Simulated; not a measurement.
# SnGe3: the cost of one run

Computed with an electronic-structure code (DFT PBE, scalar-relativistic, plane waves, PAW, unless a step's input says otherwise).

## Step 1: The system as given

Symmetry: P4/mmm, No. 123, tetragonal system. The conventional cell has a = 4.306 Å, b = 4.306 Å, c = 4.634 Å, α = 90.00°, β = 90.00°, γ = 90.00°. Sn (site symmetry 4/mmm) has 12 Ge at 3.04 to 3.16 Å as nearest neighbours. Around Ge (site symmetry mmm) lie 8 Ge at 3.04 to 3.16 Å and 4 Sn at 3.16 Å. Around Ge (site symmetry 4/mmm) lie 4 Sn at 3.04 Å and 8 Ge at 3.16 Å.

Coordinates:

```cif
data_structure
_symmetry_space_group_name_H-M 'P4/mmm'
_symmetry_Int_Tables_number 123
_cell_length_a 4.3061
_cell_length_b 4.3061
_cell_length_c 4.6338
_cell_angle_alpha 90.000
_cell_angle_beta 90.000
_cell_angle_gamma 90.000
_cell_volume 85.92
loop_
_atom_site_label
_atom_site_type_symbol
_atom_site_symmetry_multiplicity
_atom_site_Wyckoff_symbol
_atom_site_fract_x
_atom_site_fract_y
_atom_site_fract_z
_atom_site_occupancy
Sn1 Sn 1 b 0.00000 0.00000 0.50000 1
Ge1 Ge 2 f 0.00000 0.50000 0.00000 1
Ge2 Ge 1 d 0.50000 0.50000 0.50000 1
```

The start is an ordering of an alloy on its end members' structure types: elements ordered on the sites of the In type, Ge/Sn on In (P4/mmm, No. 123).

## Step 2: The guess as it stands, on a coarse mesh

input.yaml reads:

```yaml
crystal:
  lattice:
    - [4.30614122, 0.0, 0.0]
    - [0.0, 4.30614122, 0.0]
    - [0.0, 0.0, 4.63384325]
  atoms:
    - { symbol: Sn, position: [0.0, 0.0, 0.5] }
    - { symbol: Ge, position: [0.0, 0.5, 0.0] }
    - { symbol: Ge, position: [0.5, 0.5, 0.5] }
    - { symbol: Ge, position: [0.5, 0.0, 0.0] }
basis:
  ecutwfc: 420
kpoints:
  mp_grid: { grid: [4, 4, 4] }
hamiltonian:
  xc: pbe
scf:
  occupations: { method: gaussian, width: 0.1 }
  lower_state_search: "off"
output:
  forces: true
  stress: true
  eigenvalues: true
```

Started as:

```sh
$ dft run input.yaml --threads 1 --pin off --max-ram 2560MiB --backend cpu --events-out ev --progress --plain --runs-dir out
```

What time and memory should one allow on 1 thread of Arm Neoverse V2, shared host?

About 2.7 s, with a peak of 0.34 GiB.
